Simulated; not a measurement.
This script makes vertical energies of changing the electron count of CH6BGeI, SMILES C[B]([GeH3])I with the Python package of the program (0.2.0).

`ip_ch6bgei.py`
```python
"""Vertical ionisation energy of CH6BGeI."""

import dft as az

BASIS_SET = "def2-SVPD"
FUNCTIONAL = "hf"


def single_point(molecule, charge=0, unpaired=0):
    calc = (
        molecule.calculation()
        .basis(gaussian=BASIS_SET)
        .functional(FUNCTIONAL)
    )
    if charge:
        calc = calc.charge(charge)
    if unpaired:
        calc = calc.spin("collinear", total=unpaired)
    report = calc.run(threads=1).report
    if report["published_state_doubts"]:
        print("  doubts:", report["published_state_doubts"])
    return report["free_energy_ev"]

geometry_ang = [
    ("C", (-0.3468, 1.3354, -0.6146)),
    ("B", (-0.5321, -0.1835, -0.3762)),
    ("Ge", (0.7328, -1.1123, 0.8469)),
    ("I", (-2.0425, -1.3271, -1.3706)),
    ("H", (0.6032, 1.5935, -1.0792)),
    ("H", (-0.5046, 1.9357, 0.3355)),
    ("H", (-1.158, 1.7216, -1.3241)),
    ("H", (0.4557, -2.6055, 0.923)),
    ("H", (0.6656, -0.4735, 2.3181)),
    ("H", (2.2098, -0.9355, 0.3443)),
]
ch6bgei = az.Crystal.molecule()
for symbol, xyz in geometry_ang:
    ch6bgei = ch6bgei.atom(symbol, xyz)

# total-energy differences at one geometry
parent = single_point(ch6bgei, 0, 0)
cation = single_point(ch6bgei, 1, 1)
print(f"E(N)   = {parent:.5f} eV")
print(f"E(N-1) = {cation:.5f} eV  (1 unpaired)")
print(f"vertical ionisation energy {cation - parent:.3f} eV")
```

What does it cost to change the electron count at this fixed geometry?

At this unrelaxed geometry removing an electron costs 8.73 eV.

What the script printed:

```console
$ python ip_ch6bgei.py
E(N)   = -66334.92410 eV
E(N-1) = -66326.19402 eV  (1 unpaired)
vertical ionisation energy 8.730 eV
```

What to keep in mind:
- Total energies depend on the basis set; only differences at equal settings carry meaning.
- The geometry is a force-field or estimated start, not a minimum of this method, and the basis set is short of its limit. All parts are taken at fixed geometry, without zero-point energy. At an unrelaxed start these energies can be a whole eV from those at the minimum, and a small affinity can change sign.
- def2 sets replace the cores of elements past krypton by effective core potentials.
- Hartree-Fock leaves correlation out, so bond, atomisation and ionisation energies come out well too low.
- Run time: 45 s on 1 thread of Arm Neoverse V1, with other jobs on the host, peak memory 0.69 GiB.
